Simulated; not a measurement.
CH7NSiSn, SMILES [SiH3]N=[CH][SnH3], vertical energies of changing the electron count

Program: an electronic-structure code through its Python package.

Interactive session:
```pycon
>>> import dft as az
>>> def energy_of(molecule, charge=0, unpaired=0):
...     calc = molecule.calculation().basis(gaussian="def2-SVPD").functional("R2SCAN0")
...     if charge:
...         calc = calc.charge(charge)
...     if unpaired:
...         calc = calc.spin("collinear", total=unpaired)
...     report = calc.run(threads=1).report
...     if report["published_state_doubts"]:
...         print("  doubts:", report["published_state_doubts"])
...     return report["free_energy_ev"]
...
>>> GEOMETRY = """
... Si   -0.17770    1.74020   -0.44070
... N     1.26890    0.88440   -0.09500
... C     1.29910   -0.36210    0.19660
... Sn   -0.29200   -1.64710    0.35330
... H    -0.89490    1.17150   -1.62990
... H    -1.12030    1.75050    0.71280
... H     0.13040    3.18770   -0.75170
... H     2.34030   -0.78850    0.40250
... H    -1.45240   -1.02410    1.62190
... H    -1.18880   -1.70090   -1.16290
... H     0.15290   -3.26830    0.81370
... """
>>> molecule = az.Crystal.molecule()
>>> for line in GEOMETRY.strip().splitlines():
...     symbol, *xyz = line.split()
...     molecule = molecule.atom(symbol, [float(v) for v in xyz])
...
>>> # delta-SCF style differences, no relaxation
>>> parent = energy_of(molecule, 0, 0)
>>> cation = energy_of(molecule, 1, 1)
>>> print(f"E(N)   = {parent:.5f} eV")
E(N)   = -16342.37850 eV
>>> print(f"E(N-1) = {cation:.5f} eV  (1 unpaired)")
E(N-1) = -16333.62567 eV  (1 unpaired)
>>> print(f"vertical ionisation energy {cation - parent:.3f} eV")
vertical ionisation energy 8.753 eV
>>> anion = energy_of(molecule, -1, 1)
>>> print(f"E(N+1) = {anion:.5f} eV  (1 unpaired)")
E(N+1) = -16342.72289 eV  (1 unpaired)
>>> print(f"vertical electron affinity {parent - anion:.3f} eV" + ("" if anion < parent else " (unbound in this basis)"))
vertical electron affinity 0.344 eV
>>> print(f"fundamental gap IP - EA = {cation + anion - 2 * parent:.3f} eV")
fundamental gap IP - EA = 8.408 eV
```

At this unrelaxed geometry removing an electron costs 8.75 eV and adding one releases 0.34 eV.

Total energies depend on the basis set; only differences at equal settings carry meaning. The geometry is a force-field or estimated start, not a minimum of this method, and the basis set is short of its limit. All parts are taken at fixed geometry, without zero-point energy. At an unrelaxed start these energies can be a whole eV from those at the minimum, and a small affinity can change sign. def2 sets replace the cores of elements past krypton by effective core potentials. The whole script took 72 s on 1 thread of Arm Neoverse V1, on a shared host, peak memory 0.61 GiB.
